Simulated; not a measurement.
# K2Sb: one candidate structure, part 2 of 3

Aim: relax K2Sb from this start, anti-CaC2 type (I4/mmm, No. 139), and see where it ends.

DFT PBE, scalar-relativistic, plane waves, PAW. Earlier steps stand in the parts before.

### Step 4. Relaxing cell and atoms

File input.yaml:

```yaml
crystal:
  lattice:
    - [-2.3116812514, 2.3116812514, 5.5511760306]
    - [2.3116812514, -2.3116812514, 5.5511760306]
    - [2.3116812514, 2.3116812514, -5.5511760306]
  atoms:
    - { symbol: K, position: [0.6553314071, 0.6553314071, 0.0] }
    - { symbol: K, position: [0.3446685929, 0.3446685929, 0.0] }
    - { symbol: Sb, position: [0.0, 0.0, 0.0] }
basis:
  ecutwfc: 420
kpoints:
  mp_grid: { grid: [14, 14, 14] }
hamiltonian:
  xc: pbe
scf:
  occupations: { method: gaussian, width: 0.1 }
output:
  forces: true
  stress: true
  eigenvalues: true
relax:
  adjacent_minimum: "off"
  f_tol: 0.01
  max_steps: 80
  cell: { stress_tol: 0.05 }
```

Run with:

```
$ dft run input.yaml --threads 1 --pin off --max-ram 2560MiB --backend cpu --events-out ev --progress --plain --runs-dir out
```

What it wrote:

```text
Warning: RAYON_NUM_THREADS=1 ignored (pool sized by the plan → 1); use --threads N
Engine: dft, aarch64-unknown-linux-gnu
Pseudopotentials: kind: paw
Pseudopotential: K, paw, valence charge 9, recommended cutoff 420 eV (normal), K.paw
Pseudopotential: Sb, paw, valence charge 15, recommended cutoff 420 eV (normal), Sb.paw
Functional definition: PBE
  parameter kappa = 0.804
  parameter beta = 0.06672455060314922
  exchange = pbe_x(kappa = kappa, mu = beta*pi^2/3)
  correlation = pbe_c(beta = beta)
Crystal: 3 atoms, lattice volume = 118.659 Å³
Basis set: ecut = 420 eV, 2323 PW (Γ), exchange–correlation on 90×90×90 points (8 copies of the dense FFT grid, shifted against one another)
Bands: 21, of which v1, the nominal top of the filled ones, is band 17 counted from 1 (16 counted from 0)
Symmetry: 16 space group operations
Space group: I4/mmm (ITA 139), of the structure as read, at distance tolerance 4.9e-5 Å
k-points: 244 of 2744
Non-local potential: K, projectors of the file, l = 0: 3, l = 1: 2, l = 2: 2
Non-local potential: Sb, projectors of the file, l = 0: 2, l = 1: 2, l = 2: 2, l = 3: 2
PAW form: soft (Blöchl's): semilocal exchange-correlation on the pseudo side does not see the compensation charge
PAW one-centre angular grid: K, 110 points (default); XC on 64 Gauss nodes
PAW one-centre angular grid: Sb, 590 points (default); XC on 64 Gauss nodes
Initial density: superposition of atomic densities (neutral atoms: chi_scale 0, normalization atom), corrected by the library's trained network
Initial wavefunctions: pseudopotential atomic-orbital guess
Functional: x = pbe(κ = 0.804, μ = 0.2195149727645171), c = pbe(β = 0.06672455060314922)
SCF iter   1: F=—  HF=-9560.929099 eV  |F-HF|=—  |Δ(HF+E_count)|=         —  Δρ=1.40e-3  dr2=7.18e-3  ethr=1.77e-3  ⟨swp⟩=7.3  Hψ=26833  notcnv=0
preconditioner: auto → LDOS  [metal: Δε(μ)=0.001 eV  Ē_g=13.359 eV  σ=0.100 eV  W_gap=0.01  n_scr=22 (ndim 8)  ℏωp=14.9 eV  f_vac=0.029  D(μ)=1.81/eV (n_scr^D=10)  β→1.0]
SCF iter   2: F=—  HF=-9560.926144 eV  |F-HF|=—  |Δ(HF+E_count)|=   2.96e-3  Δρ=8.50e-4  dr2=9.97e-4  ethr=2.18e-5  ⟨swp⟩=2.1  Hψ=10713  notcnv=0
SCF iter   3: F=—  HF=-9560.925855 eV  |F-HF|=—  |Δ(HF+E_count)|=   2.89e-4  Δρ=4.23e-4  dr2=2.36e-4  ethr=3.02e-6  ⟨swp⟩=2.0  Hψ=8657  notcnv=0
SCF iter   4: F=—  HF=-9560.925791 eV  |F-HF|=—  |Δ(HF+E_count)|=   6.39e-5  Δρ=1.22e-4  dr2=2.67e-5  ethr=7.16e-7  ⟨swp⟩=2.0  Hψ=7281  notcnv=0
SCF iter   5: F=—  HF=-9560.925739 eV  |F-HF|=—  |Δ(HF+E_count)|=   5.13e-5  Δρ=3.85e-5  dr2=2.52e-6  ethr=8.09e-8  ⟨swp⟩=2.0  Hψ=8655  notcnv=0
SCF iter   6: F=-9560.925739 eV  HF=-9560.925739 eV  |F-HF|=4.99e-9  |Δ(HF+E_count)|=   1.87e-7  Δρ=6.76e-6  dr2=7.61e-8  ethr=3.03e-10  ⟨swp⟩=5.7  Hψ=28906  notcnv=0
SCF 1 converged in 6 iterations: F = -9560.925739 eV  dr2 = 7.61e-8
relax step   1: F+E_penalty+E_count = -9560.92573921 eV  Δ(F+E_penalty+E_count) = +0.000e0 eV  max|allowed force component| = 2.436e-2 eV/Å  Δτ_max = 0.0000 Å  P = -0.063 GPa  Ω = 118.659 Å³  (6 SCF iters, dr2 threshold 1.00e-7 eV, accepted)
Crystal: 3 atoms, lattice volume = 118.420 Å³
Initial density: handed on by an earlier stage of this run
Initial wavefunctions: those handed on with the density
iter 1 solved again at ethr=1.68e-7 eV; its pass at ethr=3.10e-3 eV (dr2=5.54e-5 eV) is discarded
SCF iter   1: F=—  HF=-9560.926458 eV  |F-HF|=—  |Δ(HF+E_count)|=         —  Δρ=1.20e-4  dr2=3.61e-5  ethr=1.68e-7  ⟨swp⟩=3.0  Hψ=32212  notcnv=0
preconditioner: auto → LDOS  [metal: Δε(μ)=0.001 eV  Ē_g=13.375 eV  σ=0.100 eV  W_gap=0.01  n_scr=22 (ndim 8)  ℏωp=14.9 eV  f_vac=0.034  D(μ)=1.79/eV (n_scr^D=10)  β→1.0]
SCF iter   2: F=—  HF=-9560.926409 eV  |F-HF|=—  |Δ(HF+E_count)|=   4.94e-5  Δρ=1.20e-4  dr2=1.79e-5  ethr=1.09e-7  ⟨swp⟩=2.0  Hψ=7437  notcnv=0
SCF iter   3: F=—  HF=-9560.926402 eV  |F-HF|=—  |Δ(HF+E_count)|=   6.42e-6  Δρ=2.04e-5  dr2=8.00e-7  ethr=5.44e-8  ⟨swp⟩=2.0  Hψ=7398  notcnv=0
SCF iter   4: F=-9560.926402 eV  HF=-9560.926402 eV  |F-HF|=9.80e-10  |Δ(HF+E_count)|=   1.50e-7  Δρ=4.02e-6  dr2=3.59e-8  ethr=1.58e-10  ⟨swp⟩=4.2  Hψ=24658  notcnv=0
SCF 2 converged in 4 iterations: F = -9560.926402 eV  dr2 = 3.59e-8
relax step   2: F+E_penalty+E_count = -9560.92640193 eV  Δ(F+E_penalty+E_count) = -6.627e-4 eV  max|allowed force component| = 1.674e-2 eV/Å  Δτ_max = 0.0044 Å  P = -0.032 GPa  Ω = 118.420 Å³  energy of the carried Pulay correction = +1.258e-5 eV  (4 SCF iters, dr2 threshold 5.20e-8 eV, accepted)
Crystal: 3 atoms, lattice volume = 117.999 Å³
Basis set: ecut = 420 eV, 2331 PW (Γ), exchange–correlation on 90×90×90 points (8 copies of the dense FFT grid, shifted against one another)
iter 1 solved again at ethr=9.52e-7 eV; its pass at ethr=3.10e-3 eV (dr2=3.14e-4 eV) is discarded
SCF iter   1: F=—  HF=-9560.927369 eV  |F-HF|=—  |Δ(HF+E_count)|=         —  Δρ=3.25e-4  dr2=2.89e-4  ethr=9.52e-7  ⟨swp⟩=3.2  Hψ=35319  notcnv=0
preconditioner: auto → LDOS  [metal: Δε(μ)=0.001 eV  Ē_g=13.376 eV  σ=0.100 eV  W_gap=0.01  n_scr=22 (ndim 8)  ℏωp=14.9 eV  f_vac=0.034  D(μ)=1.77/eV (n_scr^D=10)  β→1.0]
SCF iter   2: F=—  HF=-9560.927321 eV  |F-HF|=—  |Δ(HF+E_count)|=   4.80e-5  Δρ=3.18e-4  dr2=1.30e-4  ethr=8.75e-7  ⟨swp⟩=2.0  Hψ=7436  notcnv=0
SCF iter   3: F=—  HF=-9560.927275 eV  |F-HF|=—  |Δ(HF+E_count)|=   4.60e-5  Δρ=6.39e-5  dr2=7.31e-6  ethr=3.94e-7  ⟨swp⟩=2.0  Hψ=7407  notcnv=0
SCF iter   4: F=—  HF=-9560.927228 eV  |F-HF|=—  |Δ(HF+E_count)|=   4.71e-5  Δρ=1.19e-5  dr2=3.19e-7  ethr=2.21e-8  ⟨swp⟩=2.0  Hψ=7306  notcnv=0
SCF iter   5: F=-9560.927228 eV  HF=-9560.927228 eV  |F-HF|=8.99e-10  |Δ(HF+E_count)|=   4.01e-8  Δρ=3.48e-6  dr2=1.37e-8  ethr=7.02e-11  ⟨swp⟩=4.5  Hψ=25595  notcnv=0
SCF 3 converged in 5 iterations: F = -9560.927228 eV  dr2 = 1.37e-8
relax step   3: F+E_penalty+E_count = -9560.92722768 eV  Δ(F+E_penalty+E_count) = -8.257e-4 eV  max|allowed force component| = 8.101e-4 eV/Å  Δτ_max = 0.0119 Å  P = +0.028 GPa  Ω = 117.999 Å³  energy of the carried Pulay correction = +3.477e-5 eV  (5 SCF iters, dr2 threshold 2.32e-8 eV, accepted)
Crystal: 3 atoms, lattice volume = 118.120 Å³
iter 1 solved again at ethr=1.46e-8 eV; its pass at ethr=3.10e-3 eV (dr2=4.82e-6 eV) is discarded
SCF iter   1: F=—  HF=-9560.927295 eV  |F-HF|=—  |Δ(HF+E_count)|=         —  Δρ=3.63e-5  dr2=4.21e-6  ethr=1.46e-8  ⟨swp⟩=3.0  Hψ=31718  notcnv=0
preconditioner: auto → LDOS  [metal: Δε(μ)=0.001 eV  Ē_g=13.372 eV  σ=0.100 eV  W_gap=0.01  n_scr=22 (ndim 8)  ℏωp=14.9 eV  f_vac=0.035  D(μ)=1.77/eV (n_scr^D=10)  β→1.0]
SCF iter   2: F=—  HF=-9560.927293 eV  |F-HF|=—  |Δ(HF+E_count)|=   1.86e-6  Δρ=2.32e-5  dr2=8.03e-7  ethr=1.28e-8  ⟨swp⟩=2.0  Hψ=8169  notcnv=0
SCF iter   3: F=—  HF=-9560.927248 eV  |F-HF|=—  |Δ(HF+E_count)|=   4.50e-5  Δρ=9.87e-6  dr2=1.40e-7  ethr=2.43e-9  ⟨swp⟩=2.0  Hψ=8656  notcnv=0
SCF iter   4: F=—  HF=-9560.927248 eV  |F-HF|=—  |Δ(HF+E_count)|=   3.66e-8  Δρ=2.17e-6  dr2=8.94e-9  ethr=4.25e-10  ⟨swp⟩=2.0  Hψ=7234  notcnv=0
SCF iter   5: F=—  HF=-9560.927248 eV  |F-HF|=—  |Δ(HF+E_count)|=  2.40e-10  Δρ=6.76e-7  dr2=5.66e-10  ethr=2.71e-11  ⟨swp⟩=2.0  Hψ=8656  notcnv=0
SCF iter   6: F=-9560.927248 eV  HF=-9560.927248 eV  |F-HF|=1.82e-11  |Δ(HF+E_count)|=  1.36e-10  Δρ=1.28e-7  dr2=1.77e-11  ethr=1.00e-12  ⟨swp⟩=5.0  Hψ=27446  notcnv=0
SCF 4 converged in 6 iterations: F = -9560.927248 eV  dr2 = 1.77e-11
relax step   4: F+E_penalty+E_count = -9560.92724788 eV  Δ(F+E_penalty+E_count) = -2.020e-5 eV  max|allowed force component| = 9.850e-5 eV/Å  Δτ_max = 0.0007 Å  P = +0.014 GPa  Ω = 118.120 Å³  energy of the carried Pulay correction = +2.836e-5 eV  (6 SCF iters, accepted)
Initial wavefunctions: pseudopotential atomic-orbital guess (no wavefunctions were taken with the density)
iter 1 solved again at ethr=6.15e-7 eV; its pass at ethr=3.10e-3 eV (dr2=2.03e-4 eV) is discarded
SCF iter   1: F=—  HF=-9560.927265 eV  |F-HF|=—  |Δ(HF+E_count)|=         —  Δρ=7.08e-6  dr2=8.34e-9  ethr=6.15e-7  ⟨swp⟩=3.1  Hψ=40623  notcnv=0
eigensolver tolerance schedule: the retry pair's looser diagonalisation over-reported the residual by 24335.32 of it (diagonalisation noise at an unbounded share of the residual, at the tolerance the schedule requests for it); recorded, not acted on — ethr = c·dr2/N_el stays at c = 1.0e-1
SCF iter   2: F=—  HF=-9560.927217 eV  |F-HF|=—  |Δ(HF+E_count)|=   4.78e-5  Δρ=2.59e-6  dr2=5.41e-9  ethr=2.53e-11  ⟨swp⟩=3.6  Hψ=12740  notcnv=0
SCF iter   3: F=—  HF=-9560.927217 eV  |F-HF|=—  |Δ(HF+E_count)|=   2.90e-9  Δρ=5.32e-7  dr2=1.23e-10  ethr=1.64e-11  ⟨swp⟩=2.0  Hψ=8296  notcnv=0
SCF iter   4: F=-9560.927217 eV  HF=-9560.927217 eV  |F-HF|=1.82e-12  |Δ(HF+E_count)|=  4.71e-10  Δρ=7.78e-8  dr2=7.94e-12  ethr=1.00e-12  ⟨swp⟩=8.1  Hψ=28684  notcnv=0
SCF 5 converged in 4 iterations: F = -9560.927217 eV  dr2 = 7.94e-12
relax step   5: F+E_penalty+E_count = -9560.92721737 eV  Δ(F+E_penalty+E_count) = +3.051e-5 eV  max|allowed force component| = 9.507e-5 eV/Å  Δτ_max = 0.0000 Å  P = +0.014 GPa  Ω = 118.120 Å³  stress off target by 1.99e-2 GPa  SCF on the basis re-selected at this cell (its energy is not comparable with the rows above)  (4 SCF iters)
basis re-selected at this cell: Δ(F+E_penalty+E_count) = +3.051e-5 eV, ΔP = +0.000 GPa vs the last step (what re-selecting the basis moved, of the pressure what is left beyond the Pulay correction that the steps carried, after the strain that the cell walked since its last selection, with what the two solves' SCF thresholds leave and, on support functions, any second-order correction that the steps lacked; it is no measure of the basis error at this ecutwfc). This SCF's stress stands 1.99e-2 GPa from its target on what of the cell is left free (relax.cell.stress_tol is 5.00e-2 GPa) and its largest allowed force component is 9.51e-5 eV/Å (relax.f_tol is 1.00e-2 eV/Å): within both
SCF converged after 4 iterations
Free energy (F): -9560.927217 eV
Harris-Foulkes:  -9560.927217 eV  (|F-HF|=1.82e-12)
Internal energy: -9560.918376 eV  (E = F + TS)
E sigma→0 (E₀):  -9560.922797 eV
Entropy (-TS):   -0.008842 eV (-2.947 meV/atom)
Fermi energy:    4.716663 eV
--- Per-component energies (eV) ---
  E_band       = -439.447070
  E_kinetic    = 714.118424
  E_local      = -3111.308079  (includes V_loc(G=0)·N_el)
  E_nonlocal   = 387.900151
  E_hartree    = 1273.939928
  E_xc         = -407.813983
  E_vxc        = -424.777964  (∫ρ·V_xc dr)
  E_paw        = -6139.551510  (= ΣΔE_a)
  E_vpaw       = -553.259339  (= ΣTr[D̂ρ^β])
  E_aug_tail   = -0.000008  (compensation charges beyond the density's cutoff)
  E_ewald      = -2278.203298
  E_smearing   = -0.008842  (= −TS)
  E_closure    = 0.000000  (closes the sum)
  Σ components = -9560.927217   (vs F -9560.927217, Δ=0.00e0)
--- Forces (eV/Å), atoms counted from 1 ---
  atom   1  K      0.00000000     0.00000000     0.00009507
  atom   2  K      0.00000000     0.00000000    -0.00009507
  atom   3  Sb    -0.00000000     0.00000000    -0.00000000
  max |Σ_I F_I| component: 1.91e-17 eV/Å
--- Stress (GPa, compression-positive) ---
        0.011550       0.000000       0.000000
        0.000000       0.011550       0.000000
       -0.000000       0.000000       0.019909
  P = ⅓ Tr σ = 0.0143 GPa (0.143 kbar)
--- Band table (eV; the first three rows and the last of 244) ---
  k-point 0: bands = ["-26.2268", "-26.1677", "-23.1428", "-23.1335", "-23.0487", "-23.0487", "-23.0166", "-9.9241", "-9.7171", "-9.7171", "-9.6397", "-9.6397", "-9.5505", "-3.4103", "3.7319", "5.1005", "5.1005", "5.6208", "8.1325", "8.4149", "9.0326"]
  k-point 1: bands = ["-26.2259", "-26.1683", "-23.1428", "-23.1333", "-23.0487", "-23.0487", "-23.0166", "-9.9227", "-9.7205", "-9.7163", "-9.6487", "-9.6409", "-9.5487", "-3.3785", "3.7746", "4.7499", "4.9490", "5.9674", "8.0683", "8.6764", "9.1251"]
  k-point 2: bands = ["-26.2232", "-26.1699", "-23.1429", "-23.1330", "-23.0487", "-23.0487", "-23.0164", "-9.9188", "-9.7299", "-9.7123", "-9.6731", "-9.6441", "-9.5449", "-3.2917", "3.8874", "4.2940", "4.6049", "6.3975", "7.9236", "9.3264", "9.3400"]
  k-point 243: bands = ["-26.1980", "-26.1967", "-23.1428", "-23.1335", "-23.0486", "-23.0486", "-23.0165", "-9.8481", "-9.7554", "-9.7554", "-9.6450", "-9.6012", "-9.6012", "-3.2847", "2.7602", "5.1812", "5.1812", "7.2093", "8.0130", "8.8436", "9.0243"]
--- Relaxed structure (4 steps of the walk, 4 accepted, 1 SCFs on fresh bases) ---
  F+E_penalty+E_count = -9560.92721737 eV   max|allowed force component| = 9.507e-5 eV/Å   (the final SCF, on the basis selected at the relaxed cell)
  cell:  # Å, volume = 118.1201 Å³
    - [-2.2958257788595464, 2.2958257788595464, 5.6025550546889225]
    - [2.2958257788595464, -2.2958257788595464, 5.6025550546889225]
    - [2.2958257788595464, 2.2958257788595464, -5.6025550546889225]
  atoms:
    - { symbol: K, position: [0.6538012781674776, 0.6538012781674776, -1.8941167253385988e-34] }
    - { symbol: K, position: [0.34619872183252254, 0.34619872183252254, 2.6241090298873945e-35] }
    - { symbol: Sb, position: [-1.953103570322766e-20, -1.9531035703227593e-20, 1.5428626203612292e-34] }
```

Wall time 3.1 min (1 thread of Arm Neoverse V1, shared host); peak memory 0.76 GiB.

Relaxation path:

```
step  energy from step 1 (eV/cell)  largest force component (eV/Å)  pressure (GPa)  volume (Å³)
   1                        0.0000                          0.0244           -0.06       118.66
   2                       -0.0007                          0.0167           -0.03       118.42
   3                       -0.0015                          0.0008            0.03       118.00
   4                       -0.0015                          0.0001            0.01       118.12
   5                       -0.0015                          0.0001            0.01       118.12
```

Step 1 is the start. Step 5 repeats the geometry before it on a plane-wave basis chosen anew for that cell, so its energy need not be comparable with the rows above.

Lengths and angles in the start's conventional setting:

|  | before | after | change |
| --- | --- | --- | --- |
| a (Å) | 4.623 | 4.592 | -0.7 % |
| b (Å) | 4.623 | 4.592 | -0.7 % |
| c (Å) | 11.102 | 11.205 | +0.9 % |
| volume (Å³/atom) | 39.55 | 39.37 | -0.5 % |
| shortest distance (Å) | 3.449 | 3.447 | -0.1 % |
| space group (0.01 Å) | I4/mmm | I4/mmm | same |

The run keeps the 16 symmetry operations of the start, so it could not have lowered the symmetry.

### Step 5. A further run, with the input changed

File input.yaml:

```yaml
crystal:
  lattice:
    - [-2.2958257789, 2.2958257789, 5.6025550547]
    - [2.2958257789, -2.2958257789, 5.6025550547]
    - [2.2958257789, 2.2958257789, -5.6025550547]
  atoms:
    - { symbol: K, position: [0.6538012782, 0.6538012782, 0.0] }
    - { symbol: K, position: [0.3461987218, 0.3461987218, 0.0] }
    - { symbol: Sb, position: [0.0, 0.0, 0.0] }
basis:
  ecutwfc: 420
kpoints:
  mp_grid: { grid: [14, 14, 14] }
hamiltonian:
  xc: pbe
  hubbard: { sites: [{ species: K, l: p, u_eff: 20.0 }] }
scf:
  occupations: { method: gaussian, width: 0.1 }
  max_iter: 80
output:
  forces: true
  eigenvalues: true
  stress: true
```

Run with:

```
$ dft run input.yaml --threads 1 --pin off --max-ram 2560MiB --backend cpu --events-out ev --progress --plain --runs-dir out
```

What it wrote, cut to the lines that bear on the results:

```text
Warning: RAYON_NUM_THREADS=1 ignored (pool sized by the plan → 1); use --threads N
K: projections on atomic orbitals take those of the free atom [Ne] 3s2 3p6 4s1, of charge +0.00 (hamiltonian.pseudopotentials.projection_atoms); the dataset's partial waves leave at most 2.3e-7 of an orbital's norm unspanned inside its sphere
[...]
--- Forces (eV/Å), atoms counted from 1 ---
  atom   1  K     -0.00000000    -0.00000000    -0.36136768
  atom   2  K     -0.00000000    -0.00000000     0.36136768
  atom   3  Sb     0.00000000    -0.00000000     0.00000000
[...]
--- Stress (GPa, compression-positive) ---
        3.315245       0.000000       0.000000
        0.000000       3.315245      -0.000000
        0.000000      -0.000000       4.708021
  P = ⅓ Tr σ = 3.7795 GPa (37.795 kbar)
--- Band table (eV; the first three rows and the last of 244) ---
[... band rows left out ...]
[...]
Occupation matrices written to <dir>
```

It took 51 s on 1 thread of Arm Neoverse V1, shared host; peak memory 1.2 GiB.

### Step 6. Can this result be trusted?

The run converged and reported no error, with warnings (filled band counts differ across k points). That alone doesn't make the input a sound one.

The suspect setting: hamiltonian.hubbard.sites is [{species: K, l: p, u_eff: 20.0}]. The Hubbard parameter is far from any physical value.

To undo it: delete hamiltonian.hubbard.sites.

```csv
run,ending,energy change,pressure (GPa),gap (eV),force (eV/Å),cycles,time
step 4,converged,0,0.0,0.00,0.00,-,3.1 min
altered,converged,+2.89 eV/atom (U changed: no physical gain or loss),3.8,0.00,0.36,10,51 s
```

Changing the Hubbard U moves the energy by +2.89 eV/atom, and the pressure goes from 0.0 to 3.8 GPa and the largest force goes from 0.00 to 0.36 eV/Å. The U term adds an energy of its own, so the shift says nothing about which run is better.

### Step 7. Stability test: the unmoved cell on a coarse mesh

File input.yaml:

```yaml
crystal:
  lattice:
    - [-4.5916515577, 0.0, 0.0]
    - [-2.2958257789, -2.2958257789, 5.6025550547]
    - [-2.2958257789, 6.8874773366, 5.6025550547]
  atoms:
    - { symbol: K, position: [0.3461987218, 0.9807019173, 0.3269006391] }
    - { symbol: K, position: [0.3461987218, 0.4807019173, 0.8269006391] }
    - { symbol: K, position: [0.6538012782, 0.5192980827, 0.1730993609] }
    - { symbol: K, position: [0.6538012782, 0.0192980827, 0.6730993609] }
    - { symbol: Sb, position: [0.0, 0.5, 0.5] }
    - { symbol: Sb, position: [1.0, 1.0, 0.0] }
basis:
  ecutwfc: 420
kpoints:
  mp_grid: { grid: [6, 6, 6] }
hamiltonian:
  xc: pbe
scf:
  occupations: { method: gaussian, width: 0.1 }
output:
  forces: true
  stress: true
  eigenvalues: true
```

Run with:

```
$ dft run input.yaml --threads 1 --pin off --max-ram 2560MiB --backend cpu --events-out ev --progress --plain --runs-dir out
```

What it wrote, cut to the lines that bear on the results:

```text
[...]
SCF converged after 7 iterations
Free energy (F): -19121.837197 eV
[...]
E sigma→0 (E₀):  -19121.825173 eV
Entropy (-TS):   -0.024047 eV (-4.008 meV/atom)
Fermi energy:    4.619348 eV
[...]
--- Forces (eV/Å), atoms counted from 1 ---
  atom   1  K     -0.00000000     0.00000484     0.00028890
  atom   2  K     -0.00000000     0.00000484     0.00028890
  atom   3  K      0.00000000    -0.00000484    -0.00028890
  atom   4  K      0.00000000    -0.00000484    -0.00028890
  atom   5  Sb     0.00000000     0.00000000    -0.00000000
  atom   6  Sb     0.00000000     0.00000000    -0.00000000
[...]
--- Stress (GPa, compression-positive) ---
        0.426268       0.000000       0.000000
        0.000000      -0.346926      -0.000061
        0.000000      -0.000061       0.024121
  P = ⅓ Tr σ = 0.0345 GPa (0.345 kbar)
--- Band table (eV; the first three rows and the last of 68) ---
[...]
```

Wall time 35 s (1 thread of Arm Neoverse V1, shared host); peak memory 0.7 GiB.

The cell is 2 times the relaxed one, so that distortions of longer period can show.

(Continued in part 3 of 3.)
